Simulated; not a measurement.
# Ca4Bi2O: a trial structure relaxed, part 2 of 4

Aim: relax Ca4Bi2O from this start, K2PdBr4 type (P4/mmm, No. 123), and see where it ends.

DFT PBE, scalar-relativistic, plane waves, PAW. Earlier steps stand in the parts before.

## 3. A loose first relaxation

input.yaml, as its differences from that of step 2:

```diff
@@ -26 +26,6 @@
   eigenvalues: true
+relax:
+  adjacent_minimum: "off"
+  f_tol: 0.04
+  max_steps: 70
+  cell: { stress_tol: 0.4 }
```

The run is started by

```
dft run input.yaml --threads 1 --pin off --max-ram 2560MiB --backend cpu --events-out ev --progress --plain --runs-dir out
```

What it wrote:

```text
Warning: RAYON_NUM_THREADS=1 ignored (pool sized by the plan → 1); use --threads N
Engine: dft, x86_64-unknown-linux-gnu
Pseudopotentials: kind: paw
Pseudopotential: Ca, paw, valence charge 10, recommended cutoff 420 eV (normal), Ca.paw
Pseudopotential: Bi, paw, valence charge 15, recommended cutoff 420 eV (normal), Bi.paw
Pseudopotential: O, paw, valence charge 6, recommended cutoff 420 eV (normal), O.paw
Functional definition: PBE
  parameter kappa = 0.804
  parameter beta = 0.06672455060314922
  exchange = pbe_x(kappa = kappa, mu = beta*pi^2/3)
  correlation = pbe_c(beta = beta)
Crystal: 7 atoms, lattice volume = 200.322 Å³
Basis set: ecut = 420 eV, 3929 PW (Γ), exchange–correlation on 96×96×60 points (8 copies of the dense FFT grid, shifted against one another)
Bands: 46, of which v1, the nominal top of the filled ones, is band 38 counted from 1 (37 counted from 0)
Symmetry: 16 space group operations
Space group: P4/mmm (ITA 123), of the structure as read, at distance tolerance 5.9e-5 Å
k-points: 18 of 64
Non-local potential: Ca, projectors of the file, l = 0: 3, l = 1: 2, l = 2: 2
Non-local potential: Bi, projectors of the file, l = 0: 2, l = 1: 2, l = 2: 2, l = 3: 2
Non-local potential: O, projectors of the file, l = 0: 2, l = 1: 2, l = 2: 1
PAW form: soft (Blöchl's): semilocal exchange-correlation on the pseudo side does not see the compensation charge
PAW one-centre angular grid: Ca, 110 points (default); XC on 64 Gauss nodes
PAW one-centre angular grid: Bi, 590 points (default); XC on 64 Gauss nodes
PAW one-centre angular grid: O, 110 points (default); XC on 64 Gauss nodes
Initial density: superposition of atomic densities (neutral atoms: chi_scale 0, normalization atom), corrected by the library's trained network
Initial wavefunctions: pseudopotential atomic-orbital guess
Functional: x = pbe(κ = 0.804, μ = 0.2195149727645171), c = pbe(β = 0.06672455060314922)
SCF iter   1: F=—  HF=-32634.222229 eV  |F-HF|=—  |Δ(HF+E_count)|=         —  Δρ=2.28e-3  dr2=1.76e-2  ethr=1.77e-3  ⟨swp⟩=11.7  Hψ=4087  notcnv=0
preconditioner: auto → LDOS  [insulator: Δε(μ)=0.181 eV  Ē_g=5.882 eV  σ=0.100 eV  W_gap=0.66  n_scr=38 (ndim 8)  ℏωp=12.3 eV  f_vac=0.018  D(μ)=1.47/eV (n_scr^D=4)  ε∞_Penn≈5.4  β→1.0]
SCF iter   2: F=—  HF=-32634.237917 eV  |F-HF|=—  |Δ(HF+E_count)|=   1.57e-2  Δρ=5.56e-3  dr2=7.28e-2  ethr=2.32e-5  ⟨swp⟩=2.9  Hψ=1705  notcnv=0  defer=4
SCF iter   3: F=—  HF=-32634.226806 eV  |F-HF|=—  |Δ(HF+E_count)|=   1.11e-2  Δρ=2.55e-3  dr2=1.33e-2  ethr=2.32e-5  ⟨swp⟩=3.2  Hψ=1402  notcnv=0  defer=4
SCF iter   4: F=—  HF=-32634.224551 eV  |F-HF|=—  |Δ(HF+E_count)|=   2.25e-3  Δρ=4.72e-4  dr2=7.77e-4  ethr=1.75e-5  ⟨swp⟩=2.0  Hψ=1137  notcnv=0
SCF iter   5: F=—  HF=-32634.224512 eV  |F-HF|=—  |Δ(HF+E_count)|=   3.93e-5  Δρ=1.73e-4  dr2=7.60e-5  ethr=1.02e-6  ⟨swp⟩=2.0  Hψ=1388  notcnv=0
SCF iter   6: F=—  HF=-32634.224478 eV  |F-HF|=—  |Δ(HF+E_count)|=   3.41e-5  Δρ=5.48e-5  dr2=9.24e-6  ethr=1.00e-7  ⟨swp⟩=2.0  Hψ=1404  notcnv=0
SCF iter   7: F=—  HF=-32634.224484 eV  |F-HF|=—  |Δ(HF+E_count)|=   5.72e-6  Δρ=1.99e-5  dr2=9.40e-7  ethr=1.22e-8  ⟨swp⟩=2.0  Hψ=1404  notcnv=0
SCF iter   8: F=-32634.224485 eV  HF=-32634.224485 eV  |F-HF|=1.14e-7  |Δ(HF+E_count)|=   7.97e-7  Δρ=6.02e-6  dr2=9.85e-8  ethr=1.32e-10  ⟨swp⟩=10.2  Hψ=4308  notcnv=0
SCF 1 converged in 8 iterations: F = -32634.224485 eV  dr2 = 9.85e-8
relax step   1: F+E_penalty+E_count = -32634.22448467 eV  Δ(F+E_penalty+E_count) = +0.000e0 eV  max|allowed force component| = 6.687e-1 eV/Å  Δτ_max = 0.0000 Å  P = +2.759 GPa  Ω = 200.322 Å³  (8 SCF iters, dr2 threshold 1.00e-7 eV, accepted)
Crystal: 7 atoms, lattice volume = 223.289 Å³
Basis set: ecut = 420 eV, 4327 PW (Γ), exchange–correlation on 96×96×60 points (8 copies of the dense FFT grid, shifted against one another)
Initial density: handed on by an earlier stage of this run
Initial wavefunctions: those handed on with the density
iter 1 solved again at ethr=1.67e-3 eV; its pass at ethr=3.10e-3 eV (dr2=1.27e0 eV) is discarded
SCF iter   1: F=—  HF=-32634.815866 eV  |F-HF|=—  |Δ(HF+E_count)|=         —  Δρ=1.94e-2  dr2=1.27e0  ethr=1.67e-3  ⟨swp⟩=1.0  Hψ=4914  notcnv=0
preconditioner: auto → Resta (q_TF=auto, 2.280 Å⁻¹)  ε∞=4.5  [insulator: Δε(μ)=0.212 eV  Ē_g=6.190 eV  σ=0.100 eV  W_gap=0.84  n_scr=38 (ndim 8)  ℏωp=11.7 eV  f_vac=0.106  D(μ)=0.24/eV (n_scr^D=0)  ε∞_Penn≈4.5]
SCF iter   2: F=—  HF=-32634.560891 eV  |F-HF|=—  |Δ(HF+E_count)|=   2.55e-1  Δρ=9.55e-3  dr2=1.81e-1  ethr=1.66e-3  ⟨swp⟩=2.5  Hψ=1239  notcnv=0
preconditioner: auto → LDOS  [metal: Δε(μ)=0.096 eV  Ē_g=5.907 eV  σ=0.100 eV  W_gap=0.49  n_scr=38 (ndim 8)  ℏωp=11.7 eV  f_vac=0.103  D(μ)=0.99/eV (n_scr^D=4)  β→1.0]
SCF iter   3: F=—  HF=-32634.568695 eV  |F-HF|=—  |Δ(HF+E_count)|=   7.80e-3  Δρ=9.27e-3  dr2=1.81e-1  ethr=2.39e-4  ⟨swp⟩=2.6  Hψ=1743  notcnv=0  defer=37
SCF iter   4: F=—  HF=-32634.528116 eV  |F-HF|=—  |Δ(HF+E_count)|=   4.06e-2  Δρ=1.35e-3  dr2=4.68e-3  ethr=2.38e-4  ⟨swp⟩=2.0  Hψ=1055  notcnv=0  defer=37
SCF iter   5: F=—  HF=-32634.529169 eV  |F-HF|=—  |Δ(HF+E_count)|=   1.05e-3  Δρ=4.72e-4  dr2=1.70e-3  ethr=6.16e-6  ⟨swp⟩=2.0  Hψ=1518  notcnv=0  defer=36
SCF iter   6: F=—  HF=-32634.529393 eV  |F-HF|=—  |Δ(HF+E_count)|=   2.24e-4  Δρ=1.52e-4  dr2=1.22e-4  ethr=2.23e-6  ⟨swp⟩=2.0  Hψ=1407  notcnv=0  defer=36
SCF iter   7: F=—  HF=-32634.529531 eV  |F-HF|=—  |Δ(HF+E_count)|=   1.38e-4  Δρ=6.42e-5  dr2=1.76e-5  ethr=1.61e-7  ⟨swp⟩=2.2  Hψ=1312  notcnv=0  defer=36
SCF iter   8: F=—  HF=-32634.529543 eV  |F-HF|=—  |Δ(HF+E_count)|=   1.17e-5  Δρ=1.75e-5  dr2=1.79e-6  ethr=2.32e-8  ⟨swp⟩=2.1  Hψ=1193  notcnv=0  defer=36
SCF iter   9: F=-32634.529545 eV  HF=-32634.529545 eV  |F-HF|=9.20e-8  |Δ(HF+E_count)|=   1.87e-6  Δρ=4.72e-6  dr2=4.75e-8  ethr=9.21e-10  ⟨swp⟩=13.1  Hψ=4040  notcnv=0
the search or the solves at the SCF's close seem to have found levels that the self-consistency loop had missed (the run counts 2). By its estimate they hold under 1e-12 electrons; where the run keeps them, the occupations were computed again with them
SCF 2 converged in 9 iterations: F = -32634.529545 eV  dr2 = 4.75e-8
relax step   2: F+E_penalty+E_count = -32634.52954465 eV  Δ(F+E_penalty+E_count) = -3.051e-1 eV  max|allowed force component| = 5.428e-1 eV/Å  Δτ_max = 0.1948 Å  P = +0.858 GPa  Ω = 223.289 Å³  energy of the carried Pulay correction = -9.727e-3 eV  (9 SCF iters, dr2 threshold 7.00e-7 eV, accepted)
Crystal: 7 atoms, lattice volume = 220.589 Å³
Basis set: ecut = 420 eV, 4255 PW (Γ), exchange–correlation on 96×96×60 points (8 copies of the dense FFT grid, shifted against one another)
iter 1 solved again at ethr=1.75e-4 eV; its pass at ethr=3.10e-3 eV (dr2=1.33e-1 eV) is discarded
SCF iter   1: F=—  HF=-32634.658183 eV  |F-HF|=—  |Δ(HF+E_count)|=         —  Δρ=7.01e-3  dr2=1.38e-1  ethr=1.75e-4  ⟨swp⟩=1.2  Hψ=4360  notcnv=0
preconditioner: auto → LDOS  [metal: Δε(μ)=0.054 eV  Ē_g=5.737 eV  σ=0.100 eV  W_gap=0.29  n_scr=38 (ndim 8)  ℏωp=11.7 eV  f_vac=0.074  D(μ)=1.86/eV (n_scr^D=8)  β→1.0]
SCF iter   2: F=—  HF=-32634.800814 eV  |F-HF|=—  |Δ(HF+E_count)|=   1.43e-1  Δρ=1.73e-2  dr2=7.57e-1  ethr=1.75e-4  ⟨swp⟩=3.1  Hψ=1851  notcnv=0  recentre
SCF iter   3: F=—  HF=-32634.633491 eV  |F-HF|=—  |Δ(HF+E_count)|=   1.67e-1  Δρ=3.43e-3  dr2=2.53e-2  ethr=1.75e-4  ⟨swp⟩=3.0  Hψ=1844  notcnv=0  defer=40
SCF iter   4: F=—  HF=-32634.629152 eV  |F-HF|=—  |Δ(HF+E_count)|=   4.34e-3  Δρ=5.38e-4  dr2=4.89e-4  ethr=3.33e-5  ⟨swp⟩=2.0  Hψ=1136  notcnv=0  defer=39
SCF iter   5: F=—  HF=-32634.629377 eV  |F-HF|=—  |Δ(HF+E_count)|=   2.24e-4  Δρ=1.42e-4  dr2=1.21e-4  ethr=6.43e-7  ⟨swp⟩=2.0  Hψ=974  notcnv=0  defer=39
SCF iter   6: F=—  HF=-32634.629393 eV  |F-HF|=—  |Δ(HF+E_count)|=   1.67e-5  Δρ=6.75e-5  dr2=2.58e-5  ethr=1.59e-7  ⟨swp⟩=2.0  Hψ=994  notcnv=0  defer=39
SCF iter   7: F=—  HF=-32634.629393 eV  |F-HF|=—  |Δ(HF+E_count)|=   6.97e-7  Δρ=2.49e-5  dr2=2.28e-6  ethr=3.39e-8  ⟨swp⟩=2.0  Hψ=986  notcnv=0  defer=39
SCF iter   8: F=-32634.629393 eV  HF=-32634.629393 eV  |F-HF|=8.94e-9  |Δ(HF+E_count)|=   3.73e-7  Δρ=5.99e-6  dr2=1.32e-7  ethr=9.21e-10  ⟨swp⟩=12.3  Hψ=3964  notcnv=0
SCF 3 converged in 8 iterations: F = -32634.629393 eV  dr2 = 1.32e-7
relax step   3: F+E_penalty+E_count = -32634.62939301 eV  Δ(F+E_penalty+E_count) = -9.985e-2 eV  max|allowed force component| = 1.144e-2 eV/Å  Δτ_max = 0.0713 Å  P = +0.266 GPa  Ω = 220.589 Å³  energy of the carried Pulay correction = -8.638e-3 eV  (8 SCF iters, dr2 threshold 7.00e-7 eV, accepted)
Basis set: ecut = 420 eV, 4255 PW (Γ), exchange–correlation on 100×100×60 points (8 copies of the dense FFT grid, shifted against one another)
Initial wavefunctions: pseudopotential atomic-orbital guess (no wavefunctions were taken with the density)
iter 1 solved again at ethr=9.78e-7 eV; its pass at ethr=3.10e-3 eV (dr2=7.44e-4 eV) is discarded
SCF iter   1: F=—  HF=-32634.636587 eV  |F-HF|=—  |Δ(HF+E_count)|=         —  Δρ=5.04e-4  dr2=9.91e-5  ethr=9.78e-7  ⟨swp⟩=3.2  Hψ=6056  notcnv=0
preconditioner: auto → LDOS  [insulator: Δε(μ)=0.110 eV  Ē_g=5.822 eV  σ=0.100 eV  W_gap=0.53  n_scr=38 (ndim 8)  ℏωp=11.7 eV  f_vac=0.079  D(μ)=1.76/eV (n_scr^D=4)  ε∞_Penn≈5.1  β→1.0]
SCF iter   2: F=—  HF=-32634.643338 eV  |F-HF|=—  |Δ(HF+E_count)|=   6.75e-3  Δρ=3.93e-4  dr2=3.45e-4  ethr=1.30e-7  ⟨swp⟩=3.0  Hψ=1499  notcnv=0
SCF iter   3: F=—  HF=-32634.643298 eV  |F-HF|=—  |Δ(HF+E_count)|=   4.04e-5  Δρ=2.68e-4  dr2=1.81e-4  ethr=1.30e-7  ⟨swp⟩=3.0  Hψ=1484  notcnv=0
SCF iter   4: F=—  HF=-32634.643270 eV  |F-HF|=—  |Δ(HF+E_count)|=   2.71e-5  Δρ=7.09e-5  dr2=1.52e-5  ethr=1.30e-7  ⟨swp⟩=2.0  Hψ=1001  notcnv=0
SCF iter   5: F=—  HF=-32634.643226 eV  |F-HF|=—  |Δ(HF+E_count)|=   4.40e-5  Δρ=1.34e-5  dr2=8.10e-7  ethr=2.00e-8  ⟨swp⟩=2.0  Hψ=1000  notcnv=0
SCF iter   6: F=—  HF=-32634.642878 eV  |F-HF|=—  |Δ(HF+E_count)|=   3.48e-4  Δρ=3.04e-6  dr2=4.25e-8  ethr=1.07e-9  ⟨swp⟩=2.0  Hψ=1244  notcnv=0
SCF iter   7: F=-32634.642878 eV  HF=-32634.642878 eV  |F-HF|=6.91e-10  |Δ(HF+E_count)|=   1.51e-9  Δρ=7.68e-7  dr2=2.01e-9  ethr=5.89e-12  ⟨swp⟩=5.3  Hψ=3687  notcnv=0
SCF 4 converged in 7 iterations: F = -32634.642878 eV  dr2 = 2.01e-9
relax step   4: F+E_penalty+E_count = -32634.64287840 eV  Δ(F+E_penalty+E_count) = -1.349e-2 eV  max|allowed force component| = 1.176e-2 eV/Å  Δτ_max = 0.0000 Å  P = +0.351 GPa  Ω = 220.589 Å³  stress off target by 4.06e-1 GPa  SCF on the basis re-selected at this cell (its energy is not comparable with the rows above)  (7 SCF iters)
basis re-selected at this cell: Δ(F+E_penalty+E_count) = -1.349e-2 eV, ΔP = +0.085 GPa vs the last step (what re-selecting the basis moved, of the pressure what is left beyond the Pulay correction that the steps carried, after the strain that the cell walked since its last selection, with what the two solves' SCF thresholds leave and, on support functions, any second-order correction that the steps lacked; it is no measure of the basis error at this ecutwfc). The dense FFT grid was sized anew with the basis: this SCF ran on 50×50×30 points, the steps before it on 48×48×30, so part of this shift can come from that change (see relax.cell in the input reference). This SCF's stress stands 4.06e-1 GPa from its target on what of the cell is left free (relax.cell.stress_tol is 4.00e-1 GPa) and its largest allowed force component is 1.18e-2 eV/Å (relax.f_tol is 4.00e-2 eV/Å): not within both, so this SCF does not close the relaxation
Crystal: 7 atoms, lattice volume = 221.904 Å³
Basis set: ecut = 420 eV, 4295 PW (Γ), exchange–correlation on 100×100×60 points (8 copies of the dense FFT grid, shifted against one another)
iter 1 solved again at ethr=5.39e-7 eV; its pass at ethr=3.10e-3 eV (dr2=4.09e-4 eV) is discarded
SCF iter   1: F=—  HF=-32634.644691 eV  |F-HF|=—  |Δ(HF+E_count)|=         —  Δρ=3.93e-4  dr2=6.14e-4  ethr=5.39e-7  ⟨swp⟩=3.0  Hψ=4206  notcnv=0
preconditioner: auto → LDOS  [insulator: Δε(μ)=0.110 eV  Ē_g=5.817 eV  σ=0.100 eV  W_gap=0.53  n_scr=38 (ndim 8)  ℏωp=11.7 eV  f_vac=0.081  D(μ)=1.77/eV (n_scr^D=4)  ε∞_Penn≈5.0  β→1.0]
SCF iter   2: F=—  HF=-32634.645116 eV  |F-HF|=—  |Δ(HF+E_count)|=   4.25e-4  Δρ=9.86e-4  dr2=2.68e-3  ethr=5.39e-7  ⟨swp⟩=3.1  Hψ=1507  notcnv=0  recentre
SCF iter   3: F=—  HF=-32634.644575 eV  |F-HF|=—  |Δ(HF+E_count)|=   5.41e-4  Δρ=2.78e-4  dr2=2.04e-4  ethr=5.39e-7  ⟨swp⟩=3.0  Hψ=1488  notcnv=0
SCF iter   4: F=—  HF=-32634.644365 eV  |F-HF|=—  |Δ(HF+E_count)|=   2.10e-4  Δρ=4.37e-5  dr2=7.61e-6  ethr=2.68e-7  ⟨swp⟩=2.0  Hψ=1011  notcnv=0
SCF iter   5: F=—  HF=-32634.644367 eV  |F-HF|=—  |Δ(HF+E_count)|=   1.44e-6  Δρ=1.20e-5  dr2=1.41e-6  ethr=1.00e-8  ⟨swp⟩=2.0  Hψ=991  notcnv=0
SCF iter   6: F=-32634.644367 eV  HF=-32634.644367 eV  |F-HF|=2.01e-8  |Δ(HF+E_count)|=   6.50e-8  Δρ=3.94e-6  dr2=6.84e-8  ethr=5.43e-10  ⟨swp⟩=6.9  Hψ=3547  notcnv=0
SCF 5 converged in 6 iterations: F = -32634.644367 eV  dr2 = 6.84e-8
relax step   5: F+E_penalty+E_count = -32634.64436664 eV  Δ(F+E_penalty+E_count) = -1.488e-3 eV  max|allowed force component| = 1.155e-2 eV/Å  Δτ_max = 0.0030 Å  P = +0.162 GPa  Ω = 221.904 Å³  energy of the carried Pulay correction = -5.379e-4 eV  (6 SCF iters, dr2 threshold 4.13e-7 eV, accepted)
iter 1 solved again at ethr=6.88e-7 eV; its pass at ethr=3.10e-3 eV (dr2=5.23e-4 eV) is discarded
SCF iter   1: F=—  HF=-32634.645348 eV  |F-HF|=—  |Δ(HF+E_count)|=         —  Δρ=3.73e-5  dr2=2.11e-7  ethr=6.88e-7  ⟨swp⟩=3.3  Hψ=6074  notcnv=0
eigensolver tolerance schedule: the retry pair's looser diagonalisation over-reported the residual by 2476.09 of it (diagonalisation noise at 1.22 of the residual, at the tolerance the schedule requests for it); recorded, not acted on — ethr = c·dr2/N_el stays at c = 1.0e-1
preconditioner: auto → LDOS  [insulator: Δε(μ)=0.104 eV  Ē_g=5.808 eV  σ=0.100 eV  W_gap=0.51  n_scr=38 (ndim 8)  ℏωp=11.7 eV  f_vac=0.080  D(μ)=1.78/eV (n_scr^D=4)  ε∞_Penn≈5.1  β→1.0]
SCF iter   2: F=—  HF=-32634.644900 eV  |F-HF|=—  |Δ(HF+E_count)|=   4.48e-4  Δρ=1.44e-5  dr2=5.01e-7  ethr=2.78e-10  ⟨swp⟩=3.3  Hψ=2127  notcnv=0
SCF iter   3: F=—  HF=-32634.644900 eV  |F-HF|=—  |Δ(HF+E_count)|=   6.66e-9  Δρ=1.50e-5  dr2=5.43e-7  ethr=2.78e-10  ⟨swp⟩=3.0  Hψ=1502  notcnv=0
SCF iter   4: F=—  HF=-32634.644900 eV  |F-HF|=—  |Δ(HF+E_count)|=   1.00e-7  Δρ=5.09e-6  dr2=6.88e-8  ethr=2.78e-10  ⟨swp⟩=2.0  Hψ=1001  notcnv=0
SCF iter   5: F=—  HF=-32634.644900 eV  |F-HF|=—  |Δ(HF+E_count)|=   6.47e-9  Δρ=1.46e-6  dr2=5.09e-9  ethr=9.05e-11  ⟨swp⟩=2.0  Hψ=1007  notcnv=0
SCF iter   6: F=-32634.644900 eV  HF=-32634.644900 eV  |F-HF|=2.26e-10  |Δ(HF+E_count)|=  4.87e-10  Δρ=3.25e-7  dr2=3.22e-10  ethr=5.89e-12  ⟨swp⟩=7.8  Hψ=2984  notcnv=0
SCF 6 converged in 6 iterations: F = -32634.644900 eV  dr2 = 3.22e-10
relax step   6: F+E_penalty+E_count = -32634.64490008 eV  Δ(F+E_penalty+E_count) = -5.334e-4 eV  max|allowed force component| = 1.157e-2 eV/Å  Δτ_max = 0.0000 Å  P = +0.163 GPa  Ω = 221.904 Å³  stress off target by 1.97e-1 GPa  SCF on the basis re-selected at this cell (its energy is not comparable with the rows above)  (6 SCF iters)
basis re-selected at this cell: Δ(F+E_penalty+E_count) = -5.334e-4 eV, ΔP = +0.001 GPa vs the last step (what re-selecting the basis moved, of the pressure what is left beyond the Pulay correction that the steps carried, after the strain that the cell walked since its last selection, with what the two solves' SCF thresholds leave and, on support functions, any second-order correction that the steps lacked; it is no measure of the basis error at this ecutwfc). This SCF's stress stands 1.97e-1 GPa from its target on what of the cell is left free (relax.cell.stress_tol is 4.00e-1 GPa) and its largest allowed force component is 1.16e-2 eV/Å (relax.f_tol is 4.00e-2 eV/Å): within both
SCF converged after 6 iterations
Free energy (F): -32634.644900 eV
Harris-Foulkes:  -32634.644900 eV  (|F-HF|=2.26e-10)
Internal energy: -32634.635975 eV  (E = F + TS)
E sigma→0 (E₀):  -32634.640437 eV
Entropy (-TS):   -0.008925 eV (-1.275 meV/atom)
Fermi energy:    7.191203 eV
--- Per-component energies (eV) ---
  E_band       = -889.723973
  E_kinetic    = 1897.202500
  E_local      = -7632.979022  (includes V_loc(G=0)·N_el)
  E_nonlocal   = 1416.831928
  E_hartree    = 2682.421787
  E_xc         = -925.667950
  E_vxc        = -1068.536990  (∫ρ·V_xc dr)
  E_paw        = -24919.218846  (= ΣΔE_a)
  E_vpaw       = -867.087196  (= ΣTr[D̂ρ^β])
  E_aug_tail   = 0.001494  (compensation charges beyond the density's cutoff)
  E_ewald      = -5153.227865
  E_smearing   = -0.008925  (= −TS)
  E_closure    = -0.000000  (closes the sum)
  Σ components = -32634.644900   (vs F -32634.644900, Δ=0.00e0)
--- Forces (eV/Å), atoms counted from 1 ---
  atom   1  Ca     0.01156616     0.01156616     0.00000000
  atom   2  Ca    -0.01156616     0.01156616    -0.00000000
  atom   3  Ca    -0.01156616    -0.01156616    -0.00000000
  atom   4  Ca     0.01156616    -0.01156616     0.00000000
  atom   5  Bi    -0.00000000    -0.00000000     0.00000000
  atom   6  Bi    -0.00000000     0.00000000     0.00000000
  atom   7  O     -0.00000000    -0.00000000    -0.00000000
  max |Σ_I F_I| component: 5.20e-18 eV/Å
--- Stress (GPa, compression-positive) ---
        0.197013      -0.000000       0.000000
       -0.000000       0.197013       0.000000
        0.000000       0.000000       0.095439
  P = ⅓ Tr σ = 0.1632 GPa (1.632 kbar)
--- Band table (eV; the first three rows and the last of 18) ---
  k-point 0: bands = ["-34.3852", "-34.3525", "-34.3525", "-34.3222", "-15.8408", "-15.5971", "-15.5473", "-15.5473", "-15.3768", "-15.3730", "-15.3730", "-15.3118", "-15.2961", "-15.2936", "-15.2936", "-15.2365", "-14.7665", "-14.7665", "-14.7601", "-14.7540", "-14.7494", "-14.7315", "-14.7303", "-14.7303", "-14.7298", "-14.7221", "-10.2904", "-3.4267", "-3.0461", "2.9463", "2.9463", "4.0025", "4.5065", "4.5065", "5.9731", "5.9731", "6.4165", "6.5594", "7.4353", "7.7614", "8.4163", "8.5863", "8.6903", "9.2447", "9.2447", "9.6948"]
  k-point 1: bands = ["-34.3844", "-34.3518", "-34.3518", "-34.3214", "-15.8371", "-15.5867", "-15.5592", "-15.5592", "-15.3996", "-15.3749", "-15.3749", "-15.3452", "-15.3026", "-15.3026", "-15.2815", "-15.2346", "-14.7555", "-14.7555", "-14.7506", "-14.7449", "-14.7369", "-14.7363", "-14.7363", "-14.7345", "-14.7289", "-14.7273", "-10.2839", "-3.1542", "-2.9475", "3.0597", "3.0597", "3.7324", "4.6601", "4.8973", "4.8973", "5.3424", "5.8210", "5.8210", "7.0748", "8.5693", "8.8238", "9.0916", "9.0916", "9.2888", "9.7246", "9.9151"]
  k-point 2: bands = ["-34.3835", "-34.3510", "-34.3510", "-34.3207", "-15.8334", "-15.5763", "-15.5712", "-15.5712", "-15.4221", "-15.3762", "-15.3762", "-15.3762", "-15.3107", "-15.3107", "-15.2661", "-15.2331", "-14.7710", "-14.7710", "-14.7525", "-14.7437", "-14.7428", "-14.7238", "-14.7223", "-14.7169", "-14.7169", "-14.7169", "-10.2774", "-2.8388", "-2.8275", "3.1542", "3.1542", "3.3086", "3.5167", "4.5256", "5.4574", "5.4574", "5.7573", "5.7573", "8.1154", "8.3131", "8.3131", "8.3950", "8.6848", "10.1861", "10.2007", "10.2007"]
  k-point 17: bands = ["-34.3804", "-34.3511", "-34.3511", "-34.3238", "-15.8084", "-15.5892", "-15.5207", "-15.5207", "-15.4071", "-15.3969", "-15.3969", "-15.3487", "-15.3381", "-15.3191", "-15.3191", "-15.2693", "-14.7688", "-14.7671", "-14.7439", "-14.7439", "-14.7361", "-14.7361", "-14.7266", "-14.7217", "-14.7217", "-14.7107", "-10.2715", "-2.8291", "-2.8291", "3.1082", "3.1082", "3.3136", "4.0257", "4.0257", "5.0746", "5.6138", "5.8172", "6.3014", "7.3107", "8.4459", "9.2066", "9.2732", "9.2732", "9.4526", "9.6192", "9.6192"]
--- Relaxed structure (4 steps of the walk, 4 accepted, 2 SCFs on fresh bases) ---
  F+E_penalty+E_count = -32634.64490008 eV   max|allowed force component| = 1.157e-2 eV/Å   (the final SCF, on the basis selected at the relaxed cell)
  cell:  # Å, volume = 221.9039 Å³
    - [7.234473462016952, -3.460929703675802e-33, 0.0]
    - [2.3072864691172013e-34, 7.234473462016952, 0.0]
    - [0.0, 0.0, 4.239856642741426]
  atoms:
    - { symbol: Ca, position: [0.22047327357522056, 0.22047327357522056, 0.0] }
    - { symbol: Ca, position: [0.7795267264247794, 0.22047327357522056, 0.0] }
    - { symbol: Ca, position: [0.7795267264247794, 0.7795267264247794, 0.0] }
    - { symbol: Ca, position: [0.22047327357522056, 0.7795267264247794, 0.0] }
    - { symbol: Bi, position: [0.49999999999999994, 5.6565041707450195e-19, 0.5] }
    - { symbol: Bi, position: [8.484756256117533e-19, 0.49999999999999994, 0.5] }
    - { symbol: O, position: [8.48475625611752e-19, 5.656504170745021e-19, 0.0] }
```

Wall time 51 s (1 thread of Oxide Virtual Turin-like (Zen 5), shared host); peak memory 0.57 GiB.

The steps of the relaxation:

```csv
step,E - E(step 1) (eV/cell),largest force component (eV/Å),pressure (GPa),volume (Å³)
1,0.0000,0.6687,2.76,200.32
2,-0.3051,0.5428,0.86,223.29
3,-0.4049,0.0114,0.27,220.59
4,-0.4184,0.0118,0.35,220.59
5,-0.4199,0.0115,0.16,221.90
6,-0.4204,0.0116,0.16,221.90
```

Step 1 is the start. Steps 4, 6 each repeat the geometry before them on a plane-wave basis chosen anew, so the energy can jump there without any move.

|  | before | after | change |
| --- | --- | --- | --- |
| a (Å) | 7.010 | 7.234 | +3.2 % |
| b (Å) | 7.010 | 7.234 | +3.2 % |
| c (Å) | 4.077 | 4.240 | +4.0 % |
| volume (Å³/atom) | 28.62 | 31.70 | +10.8 % |
| shortest distance (Å) | 2.312 | 2.256 | -2.4 % |
| space group (0.01 Å) | P4/mmm | P4/mmm | same |

Forces and stress were held to the start's 16 operations: a distortion of lower symmetry was not tested.

(Continued in part 3 of 4.)
